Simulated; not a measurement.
# NaInGaS4 (element-swapped structure): how the settings move a relaxation

Aim: see which settings change the result for NaInGaS4 (element-swapped structure), by how much, and at what cost.

Method: reference: DFT r2SCAN, plane waves, PAW, scalar-relativistic, no spin polarisation.

### 1 The structure to begin with

The structure is trigonal, space group P3m1 (No. 156). The conventional cell has a = 3.854 Å, b = 3.854 Å, c = 12.526 Å, α = 90.00°, β = 90.00°, γ = 120.00°. S (site symmetry 3m) has 3 Ga at 2.33 Å and 1 Na at 2.44 Å as nearest neighbours. Around S (site symmetry 3m) lie 1 Ga at 2.30 Å. Around Ga (site symmetry 3m) lie 4 S at 2.30 to 2.33 Å. In (site symmetry 3m) has 4 S at 2.42 to 2.68 Å as nearest neighbours. Na (site symmetry 3m) is surrounded by 4 S at 2.41 to 2.44 Å. S (site symmetry 3m) has 3 In at 2.68 Å as nearest neighbours. S (site symmetry 3m) is surrounded by 3 Na at 2.41 Å and 1 In at 2.42 Å.

Structure file:

```cif
data_structure
_symmetry_space_group_name_H-M 'P 1'
_symmetry_Int_Tables_number 1
_cell_length_a 3.8536
_cell_length_b 3.8536
_cell_length_c 12.5256
_cell_angle_alpha 90.000
_cell_angle_beta 90.000
_cell_angle_gamma 120.000
_cell_volume 161.09
loop_
_atom_site_label
_atom_site_type_symbol
_atom_site_fract_x
_atom_site_fract_y
_atom_site_fract_z
_atom_site_occupancy
S1 S 0.00000 0.00000 0.34200 1
S2 S 0.33330 0.66670 0.10200 1
Ga1 Ga 0.33330 0.66670 0.28600 1
In1 In 0.33330 0.66670 0.80400 1
Na1 Na 0.00000 0.00000 0.53700 1
S3 S 0.66670 0.33330 0.92300 1
S4 S 0.33330 0.66670 0.61100 1
```

### 2 The reference run

input.yaml reads:

```yaml
crystal:
  lattice:
    - [3.853648, 0.0, 0.0]
    - [-1.926824, 3.337357, 0.0]
    - [0.0, 0.0, 12.525586]
  atoms:
    - { symbol: S, position: [0.0, 0.0, 0.342] }
    - { symbol: S, position: [0.3333, 0.6667, 0.102] }
    - { symbol: Ga, position: [0.3333, 0.6667, 0.286] }
    - { symbol: In, position: [0.3333, 0.6667, 0.804] }
    - { symbol: Na, position: [0.0, 0.0, 0.537] }
    - { symbol: S, position: [0.6667, 0.3333, 0.923] }
    - { symbol: S, position: [0.3333, 0.6667, 0.611] }
  symmetry: { tolerance: 0.0003 }
kpoints:
  mp_grid: { grid: [5, 5, 2], shift: [0, 0, 0] }
magnetization:
  spin_polarized: false
scf:
  occupations: { method: fermi_dirac }
hamiltonian:
  pseudopotentials: { kind: paw }
  xc: r2scan
basis:
  ecutwfc: 500
output:
  forces: true
  stress: true
  eigenvalues: true
  write_density: true
  write_potential: true
  elf: true
  volumetric_format: npy
relax:
  max_steps: 40
  cell: {}
```

Run with:

```bash
$ dft run input.yaml --threads 1 --pin off --max-ram 2560MiB --backend cpu --events-out ev --progress --plain --runs-dir out
```

Standard output (excerpt; [...] marks lines left out):

```text
Warning: the atoms were moved onto the symmetric positions of the space group found under crystal.symmetry.tolerance 3.0e-4 (fractional; no operation is sought that the atoms, as they stand in a round, miss by more than twice it, and no atom is moved by as much as it), and the run uses [...]
Warning: RAYON_NUM_THREADS=1 ignored (pool sized by the plan → 1); use --threads N
[...]
Pseudopotentials: kind: paw
Pseudopotential: S, paw, valence charge 6, recommended cutoff 500 eV (meta_gga), S.paw
Pseudopotential: Ga, paw, valence charge 13, recommended cutoff 500 eV (meta_gga), Ga.paw
Pseudopotential: In, paw, valence charge 13, recommended cutoff 500 eV (meta_gga), In.paw
Pseudopotential: Na, paw, valence charge 9, recommended cutoff 500 eV (meta_gga), Na.paw
Functional definition: r2SCAN
[...]
Crystal: 7 atoms, lattice volume = 161.092 Å³
Basis set: ecut = 500 eV, 4035 PW (Γ), exchange–correlation on 120×120×384 points (64 copies of the dense FFT grid, shifted against one another)
Bands: 37, of which v1, the nominal top of the filled ones, is band 30 counted from 1 (29 counted from 0)
Symmetry: 6 space group operations
Space group: P3m1 (ITA 156), of the structure as read, at distance tolerance 1.6e-3 Å
k-points: 10 of 50 (time reversal used)
[...]
SCF iter   1: F=—  HF=-14516.630533 eV  |F-HF|=—  |Δ(HF+E_count)|=         —  Δρ=9.47e-3  dr2=4.15e-1  dr2_τ=3.51e-2  ethr=1.77e-3  ⟨swp⟩=6.8  Hψ=1578  notcnv=0  defer=1
[...]
Fermi energy:    3.962010 eV
[...]
--- Forces (eV/Å), atoms counted from 1 ---
  atom   1  S      0.00000000     0.00000000     0.00282578
  atom   2  S      0.00000000     0.00000000    -0.00133275
  atom   3  Ga    -0.00000000    -0.00000000    -0.00119433
  atom   4  In     0.00000000     0.00000000     0.00044779
  atom   5  Na     0.00000000     0.00000000     0.00015465
  atom   6  S     -0.00000000    -0.00000000     0.00158423
  atom   7  S     -0.00000000     0.00000000    -0.00197842
[...]
--- Stress (GPa, compression-positive) ---
        0.004732       0.000000      -0.000000
        0.000000       0.004732      -0.000000
       -0.000000      -0.000000       0.026532
  P = ⅓ Tr σ = 0.0120 GPa (0.120 kbar)
--- Band table (eV; the first three rows and the last of 10) ---
[...]
--- Relaxed structure (8 steps of the walk, 8 accepted, 1 SCFs on fresh bases) ---
  F+E_penalty+E_count = -14518.04231787 eV   max|allowed force component| = 2.753e-3 eV/Å   (the final SCF, on the basis selected at the relaxed cell)
  cell:  # Å, volume = 177.8881 Å³
    - [3.808687755288395, 3.3277238034395893e-18, 1.8609893666218438e-17]
    - [-1.9043438776441974, 3.2984203511624797, -9.304946833109224e-18]
    - [6.048809487673679e-17, -6.982777056366416e-33, 14.160070969283339]
  atoms:
    - { symbol: S, position: [5.226137150267876e-18, -5.3623961824775264e-17, 0.34147843817338586] }
    - { symbol: S, position: [0.3333333333333334, 0.6666666666666667, 0.11706225897397167] }
    - { symbol: Ga, position: [0.3333333333333334, 0.6666666666666667, 0.2680998274030119] }
    - { symbol: In, position: [0.3333333333333334, 0.6666666666666667, 0.8075135173761161] }
    - { symbol: Na, position: [5.763497720956725e-18, -5.3623961824775246e-17, 0.5409457966874247] }
    - { symbol: S, position: [0.6666666666666666, 0.3333333333333333, 0.8899398233518359] }
    - { symbol: S, position: [0.3333333333333334, 0.6666666666666667, 0.6399603380342537] }
```

It took 2.6 min on 1 thread of Arm Neoverse V2, shared host; peak memory 0.81 GiB.

### 3 Changed: mp_grid.grid [6, 6, 2], dr2_threshold 1.0e-08

input.yaml: that of step 2 with these lines changed.

```diff
@@ -15,3 +15,3 @@
 kpoints:
-  mp_grid: { grid: [5, 5, 2], shift: [0, 0, 0] }
+  mp_grid: { grid: [6, 6, 2], shift: [0, 0, 0] }
 magnetization:
@@ -20,2 +20,3 @@
   occupations: { method: fermi_dirac }
+  convergence: { dr2_threshold: 1.0e-08 }
 hamiltonian:
```

Run with:

```bash
$ dft run input.yaml --threads 1 --pin off --max-ram 2560MiB --backend cpu --events-out ev --progress --plain --runs-dir out
```

Standard output:

```text
Warning: the atoms were moved onto the symmetric positions of the space group found under crystal.symmetry.tolerance 3.0e-4 (fractional; no operation is sought that the atoms, as they stand in a round, miss by more than twice it, and no atom is moved by as much as it), and the run uses the moved positions. Before a round's move an operation carried an atom to 5.51e-4 Å from where it should land, the largest such distance. Atom 1 (counting from 0) moved farthest, by 2.22e-4 Å; the longest move in fractions of the cell, of whichever atom, is 0.15 of the tolerance, in 1 round. To run the atoms as typed, lower crystal.symmetry.tolerance until the operations that they miss are no longer found, or set crystal.symmetry.detect: false (a key that needs symmetry detection or time reversal refuses this as the deck is read). The positions used, in the order of the run's atom list: position: [5.288873722655851e-18, -5.3623961824775246e-17, 0.342]; position: [0.33333333333333337, 0.6666666666666666, 0.102]; position: [0.33333333333333337, 0.6666666666666666, 0.286]; position: [0.33333333333333337, 0.6666666666666666, 0.804]; position: [5.288873722655851e-18, -5.3623961824775246e-17, 0.537]; position: [0.6666666666666666, 0.33333333333333326, 0.923]; position: [0.33333333333333337, 0.6666666666666666, 0.611]; The lattice was moved too: crystal.lattice keeps the space group found at crystal.symmetry.tolerance 3.0e-4 only nearly: the operation that it misses by the most changes a squared length by the fraction 3.39e-8. The run uses the lattice that is a stretch of the typed one, with no rotation, onto the one that keeps every operation to a double's rounding (on a very oblique basis the stretch itself rounds by more); the deck's lattice vector that moved farthest moved by 3.77e-8 Å. To run the lattice as typed, set crystal.symmetry.tolerance under 3.38e-8, the least fraction by which an operation that the lattice misses changes a squared length (the same key also sets how far an atom may lie from its image, so lowering it can lose operations that the atoms keep only within it), or set crystal.symmetry.detect: false, as for the atoms. crystal.lattice made exact, in Å and degrees: [[3.8536479623318822, 0.0, 0.0], [-1.9268239811659411, 3.3373570326215476, 0.0], [0.0, 0.0, 12.525586]]. Pasted over the deck's crystal.lattice, beside positions in fractional coordinates, it runs the same cell (given as lengths and angles, that cell in the form's own orientation, a rigid turn of the misfit's size from the one run here, for which a checkpoint.post_process_only pass over this run's state can be refused: where this run relaxes nothing, give such a pass this deck's own crystal.lattice, as typed; behind a relaxation, as crystal.lattice, the state's own cell, identity.cell in its checkpoint.json), and a matrix so pasted ends this notice, except on a very skew basis of the lattice, where the rounding of the pasted numbers themselves can read as a misfit: the cell is then moved again, and that move is told again. The lattice as run is in this notice's lattice.as_run_ang field (Run.prep()["deck_notices"] in Python, the deck_notice line of an events file, deck_notices of dft run --dry-run=json, or deck_notices in record.json in the deck's checkpoint.write directory).
Warning: relax.cell: scf.convergence.dr2_threshold = 1e-8 eV is looser than the 7e-10 eV advised for a relaxation that steers and ends on the stress (1e-10 eV for each atom of the cell: 7). What an SCF threshold leaves in a stress goes as its square root, and in the free energy as the threshold itself, and one threshold admits the most on a small cell: of the crystals measured, under no hybrid functional and no lock of the moments, on runs that ended without the residual-converged pass, on stresses that held no estimate of that error, the worst erred by over 100 MPa in a component at 1e-7 eV an atom and by under 5 at 1e-10. Set scf.convergence.dr2_threshold to 7e-10 eV or tighter. The threshold is an SCF's pass mark: one that does not reach it within its budget of iterations ends unconverged, or closes short of it on a stop that the run arms, and scf.convergence.dr2_threshold's page says what that costs each kind of run
Warning: RAYON_NUM_THREADS=1 ignored (pool sized by the plan → 1); use --threads N
Engine: dft, aarch64-unknown-linux-gnu
[... 6 set-up lines as earlier in the session ...]
  parameter k0 = 0.174
  parameter k1 = 0.065
  parameter a1 = 4.9479
  exchange = r2scan_x(k0 = k0, k1 = k1, a1 = a1)
  correlation = r2scan_c
Crystal: 7 atoms, lattice volume = 161.092 Å³
Basis set: ecut = 500 eV, 4035 PW (Γ), exchange–correlation on 120×120×384 points (64 copies of the dense FFT grid, shifted against one another)
Bands: 37, of which v1, the nominal top of the filled ones, is band 30 counted from 1 (29 counted from 0)
[... 2 set-up lines as earlier in the session ...]
k-points: 14 of 72 (time reversal used)
Non-local potential: S, projectors of the file, l = 0: 2, l = 1: 2, l = 2: 2
Non-local potential: Ga, projectors of the file, l = 0: 2, l = 1: 2, l = 2: 3, l = 3: 1
Non-local potential: In, projectors of the file, l = 0: 2, l = 1: 2, l = 2: 2, l = 3: 2
Non-local potential: Na, projectors of the file, l = 0: 3, l = 1: 2, l = 2: 1
PAW form: soft (Blöchl's): semilocal exchange-correlation on the pseudo side does not see the compensation charge
PAW frozen core: S, regenerated for the run's functional (the file was generated under x = pbe(κ = 0.804, μ = 0.2195149727645171), c = pbe(β = 0.06672455060314922))
PAW frozen core: Ga, regenerated for the run's functional (the file was generated under x = pbe(κ = 0.804, μ = 0.2195149727645171), c = pbe(β = 0.06672455060314922))
PAW frozen core: In, regenerated for the run's functional (the file was generated under x = pbe(κ = 0.804, μ = 0.2195149727645171), c = pbe(β = 0.06672455060314922))
PAW frozen core: Na, regenerated for the run's functional (the file was generated under x = pbe(κ = 0.804, μ = 0.2195149727645171), c = pbe(β = 0.06672455060314922))
PAW one-centre angular grid: S, 302 points (default); XC on 160 Gauss nodes
PAW one-centre angular grid: Ga, 590 points (default); XC on 160 Gauss nodes
PAW one-centre angular grid: In, 590 points (default); XC on 289 of its mesh's 2783 points in the sphere
PAW one-centre angular grid: Na, 302 points (default); XC on 339 of its mesh's 2595 points in the sphere
Initial density: superposition of atomic densities (neutral atoms: chi_scale 0, normalization atom), corrected by the library's trained network
Initial wavefunctions: pseudopotential atomic-orbital guess
Functional: x = r2scan, c = r2scan; τ floored in thin density (d = 2e-4 eV/Å³)
SCF iter   1: F=—  HF=-14516.616890 eV  |F-HF|=—  |Δ(HF+E_count)|=         —  Δρ=9.39e-3  dr2=4.13e-1  dr2_τ=3.49e-2  ethr=1.77e-3  ⟨swp⟩=7.0  Hψ=2222  notcnv=0  defer=1
preconditioner: auto → LDOS  [metal: Δε(μ)=0.068 eV  Ē_g=13.389 eV  σ=0.100 eV  W_gap=0.17  n_scr=38 (ndim 8)  ℏωp=20.9 eV  f_vac=0.022  D(μ)=2.70/eV (n_scr^D=6)  β→1.0]
SCF iter   2: F=—  HF=-14516.653244 eV  |F-HF|=—  |Δ(HF+E_count)|=   3.64e-2  Δρ=8.42e-3  dr2=7.48e-1  dr2_τ=1.17e-2  ethr=7.00e-4  ⟨swp⟩=2.8  Hψ=1135  notcnv=0  defer=16
SCF iter   3: F=—  HF=-14516.610544 eV  |F-HF|=—  |Δ(HF+E_count)|=   4.27e-2  Δρ=1.90e-3  dr2=4.36e-2  dr2_τ=6.13e-4  ethr=7.00e-4  ⟨swp⟩=2.2  Hψ=648  notcnv=0  defer=16
SCF iter   4: F=—  HF=-14516.609392 eV  |F-HF|=—  |Δ(HF+E_count)|=   1.15e-3  Δρ=8.80e-4  dr2=2.53e-3  dr2_τ=2.59e-5  ethr=7.38e-5  ⟨swp⟩=1.0  Hψ=621  notcnv=0  defer=16
SCF iter   5: F=—  HF=-14516.608942 eV  |F-HF|=—  |Δ(HF+E_count)|=   4.50e-4  Δρ=1.62e-4  dr2=8.11e-5  dr2_τ=2.64e-6  ethr=4.29e-6  ⟨swp⟩=2.5  Hψ=898  notcnv=0  defer=16
SCF iter   6: F=—  HF=-14516.608940 eV  |F-HF|=—  |Δ(HF+E_count)|=   2.65e-6  Δρ=6.46e-5  dr2=1.87e-5  dr2_τ=1.95e-7  ethr=1.37e-7  ⟨swp⟩=2.0  Hψ=869  notcnv=0  defer=16
SCF iter   7: F=—  HF=-14516.608934 eV  |F-HF|=—  |Δ(HF+E_count)|=   6.03e-6  Δρ=2.65e-5  dr2=2.38e-6  dr2_τ=4.18e-8  ethr=3.17e-8  ⟨swp⟩=2.0  Hψ=830  notcnv=0  defer=16
SCF iter   8: F=—  HF=-14516.608834 eV  |F-HF|=—  |Δ(HF+E_count)|=   9.99e-5  Δρ=1.13e-5  dr2=5.75e-7  dr2_τ=7.77e-9  ethr=4.03e-9  ⟨swp⟩=2.1  Hψ=695  notcnv=0  defer=16
SCF iter   9: F=—  HF=-14516.608834 eV  |F-HF|=—  |Δ(HF+E_count)|=   4.38e-8  Δρ=3.42e-6  dr2=5.10e-8  dr2_τ=1.12e-9  ethr=9.74e-10  ⟨swp⟩=2.0  Hψ=630  notcnv=0  defer=16
SCF iter  10: F=-14516.608834 eV  HF=-14516.608834 eV  |F-HF|=6.26e-9  |Δ(HF+E_count)|=   3.71e-9  Δρ=1.27e-6  dr2=8.69e-9  dr2_τ=1.15e-10  ethr=1.69e-11  ⟨swp⟩=14.1  Hψ=3384  notcnv=0
SCF 1 converged in 10 iterations: F = -14516.608834 eV  dr2 = 8.69e-9
relax step   1: F+E_penalty+E_count = -14516.60883372 eV  Δ(F+E_penalty+E_count) = +0.000e0 eV  max|allowed force component| = 2.742e0 eV/Å  Δτ_max = 0.0000 Å  P = +1.498 GPa  Ω = 161.092 Å³  (10 SCF iters, accepted)
[... from here on, the SCF cycles and remarks between the steps are left out ...]
relax step   2: F+E_penalty+E_count = -14517.44324391 eV  Δ(F+E_penalty+E_count) = -8.344e-1 eV  max|allowed force component| = 1.527e0 eV/Å  Δτ_max = 0.1950 Å  P = +2.210 GPa  Ω = 163.633 Å³  energy of the carried Pulay correction = -3.986e-4 eV  (10 SCF iters, accepted)
relax step   3: F+E_penalty+E_count = -14517.87443262 eV  Δ(F+E_penalty+E_count) = -4.312e-1 eV  max|allowed force component| = 7.860e-1 eV/Å  Δτ_max = 0.1628 Å  P = +1.968 GPa  Ω = 170.049 Å³  energy of the carried Pulay correction = -1.378e-3 eV  (12 SCF iters, accepted)
relax step   4: F+E_penalty+E_count = -14518.00978414 eV  Δ(F+E_penalty+E_count) = -1.354e-1 eV  max|allowed force component| = 1.965e-1 eV/Å  Δτ_max = 0.0907 Å  P = -0.062 GPa  Ω = 177.407 Å³  energy of the carried Pulay correction = -2.455e-3 eV  (10 SCF iters, accepted)
relax step   5: F+E_penalty+E_count = -14518.02662404 eV  Δ(F+E_penalty+E_count) = -1.684e-2 eV  max|allowed force component| = 1.107e-1 eV/Å  Δτ_max = 0.0476 Å  P = +0.026 GPa  Ω = 177.510 Å³  energy of the carried Pulay correction = -2.470e-3 eV  (9 SCF iters, accepted)
relax step   6: F+E_penalty+E_count = -14518.02813631 eV  Δ(F+E_penalty+E_count) = -1.512e-3 eV  max|allowed force component| = 5.582e-2 eV/Å  Δτ_max = 0.0397 Å  P = -0.039 GPa  Ω = 178.326 Å³  energy of the carried Pulay correction = -2.586e-3 eV  (9 SCF iters, accepted)
relax step   7: F+E_penalty+E_count = -14518.02853882 eV  Δ(F+E_penalty+E_count) = -4.025e-4 eV  max|allowed force component| = 3.862e-2 eV/Å  Δτ_max = 0.0087 Å  P = +0.069 GPa  Ω = 177.890 Å³  energy of the carried Pulay correction = -2.524e-3 eV  (8 SCF iters, accepted)
relax step   8: F+E_penalty+E_count = -14518.02867328 eV  Δ(F+E_penalty+E_count) = -1.345e-4 eV  max|allowed force component| = 2.297e-3 eV/Å  Δτ_max = 0.0040 Å  P = +0.006 GPa  Ω = 178.028 Å³  energy of the carried Pulay correction = -2.544e-3 eV  (7 SCF iters, accepted)
relax step   9: F+E_penalty+E_count = -14518.03243467 eV  Δ(F+E_penalty+E_count) = -3.761e-3 eV  max|allowed force component| = 2.092e-3 eV/Å  Δτ_max = 0.0000 Å  P = +0.012 GPa  Ω = 178.028 Å³  stress off target by 2.17e-2 GPa  SCF on the basis re-selected at this cell (its energy is not comparable with the rows above)  (5 SCF iters)
basis re-selected at this cell: Δ(F+E_penalty+E_count) = -3.761e-3 eV, ΔP = +0.006 GPa vs the last step (what re-selecting the basis moved, of the pressure what is left beyond the Pulay correction that the steps carried, after the strain that the cell walked since its last selection, with what the two solves' SCF thresholds leave and, on support functions, any second-order correction that the steps lacked; it is no measure of the basis error at this ecutwfc). The dense FFT grid was sized anew with the basis: this SCF ran on 30×30×108 points, the steps before it on 30×30×96, so part of this shift can come from that change (see relax.cell in the input reference). This SCF's stress stands 2.17e-2 GPa from its target on what of the cell is left free (relax.cell.stress_tol is 5.00e-2 GPa) and its largest allowed force component is 2.09e-3 eV/Å (relax.f_tol is 1.00e-2 eV/Å): within both
SCF converged after 5 iterations
Free energy (F): -14518.032435 eV
Harris-Foulkes:  -14518.032435 eV  (|F-HF|=8.97e-9)
Internal energy: -14517.917477 eV  (E = F + TS)
E sigma→0 (E₀):  -14517.974956 eV
Entropy (-TS):   -0.114958 eV (-16.423 meV/atom)
Fermi energy:    3.931687 eV
--- Per-component energies (eV) ---
  E_band       = -483.779551
  E_kinetic    = 901.358902
  E_local      = -6219.683066  (includes V_loc(G=0)·N_el)
  E_nonlocal   = 1028.176877
  E_hartree    = 2592.721523
  E_xc         = -662.517250
  E_vxc        = -593.506952  (∫ρ·V_xc dr)
  E_paw        = -8898.901892  (= ΣΔE_a)
  E_vpaw       = -818.848972  (= ΣTr[D̂ρ^β])
  E_aug_tail   = -0.000034  (compensation charges beyond the density's cutoff)
  E_vtau       = 33.279102  (kinetic-family band-sum trace: ∫τ·v_τ [+ j·A + Jᵃ·Aᵃ] dr)
  E_ewald      = -3258.919678
  E_core_change = -0.152858  (= ΣΔE_core)
  E_smearing   = -0.114958  (= −TS)
  E_closure    = -0.000000  (closes the sum)
  Σ components = -14518.032435   (vs F -14518.032435, Δ=0.00e0)
--- Forces (eV/Å), atoms counted from 1 ---
  atom   1  S      0.00000000     0.00000000     0.00199870
  atom   2  S      0.00000000     0.00000000    -0.00059462
  atom   3  Ga     0.00000000     0.00000000    -0.00065353
  atom   4  In     0.00000000     0.00000000     0.00216876
  atom   5  Na     0.00000000     0.00000000    -0.00053978
  atom   6  S     -0.00000000     0.00000000    -0.00129396
  atom   7  S     -0.00000000     0.00000000    -0.00054938
  max |Σ_I F_I| component: 5.36e-4 eV/Å
--- Stress (GPa, compression-positive) ---
        0.007195       0.000000      -0.000000
        0.000000       0.007195      -0.000000
       -0.000000      -0.000000       0.021707
  P = ⅓ Tr σ = 0.0120 GPa (0.120 kbar)
--- Band table (eV; the first three rows and the last of 14) ---
  k-point 0: bands = ["-49.2797", "-19.7091", "-19.7091", "-19.6840", "-11.8171", "-11.6556", "-11.6556", "-11.5549", "-11.5549", "-11.0902", "-10.8691", "-10.8691", "-10.6740", "-10.6740", "-10.6579", "-9.8201", "-8.0766", "-7.8907", "-1.5354", "-0.8777", "1.3942", "1.4963", "1.4963", "2.4725", "2.6135", "2.6135", "4.0589", "4.0589", "4.2521", "4.2521", "4.9508", "6.1278", "8.1407", "8.9692", "8.9692", "9.9624", "10.2416"]
[... 3 lines left out ...]
--- Relaxed structure (8 steps of the walk, 8 accepted, 1 SCFs on fresh bases) ---
  F+E_penalty+E_count = -14518.03243467 eV   max|allowed force component| = 2.092e-3 eV/Å   (the final SCF, on the basis selected at the relaxed cell)
  cell:  # Å, volume = 178.0276 Å³
    - [3.8105798104193394, 3.187683592090611e-18, 1.8576141161965196e-17]
    - [-1.9052899052096697, 3.300058918971238, -9.288070580982604e-18]
    - [6.037838846378167e-17, -4.154567618986259e-32, 14.157106526720309]
  atoms:
    - { symbol: S, position: [5.2242325778238745e-18, -5.362396182477527e-17, 0.34146260446993343] }
    - { symbol: S, position: [0.33333333333333337, 0.6666666666666666, 0.11704726969320167] }
    - { symbol: Ga, position: [0.33333333333333337, 0.6666666666666666, 0.2681112901278108] }
    - { symbol: In, position: [0.33333333333333337, 0.6666666666666666, 0.807520823428788] }
    - { symbol: Na, position: [5.7737651355908524e-18, -5.3623961824775234e-17, 0.5410311550569906] }
    - { symbol: S, position: [0.6666666666666665, 0.3333333333333332, 0.8898987226515024] }
    - { symbol: S, position: [0.33333333333333337, 0.6666666666666666, 0.6399281345717727] }
```

Run time: 3.2 min. Hardware: 1 thread of Arm Neoverse V2, shared host; peak memory 0.82 GiB.

Changing the k-point mesh and convergence setting moves the energy by +1.4 meV/atom, and the final volume goes from 177.89 to 178.03 Å³. The energy is not variational in the mesh, so the sign tells nothing. Of the settings changed, the mesh is the one that moves energies this far.

[end of part 1 of 2]
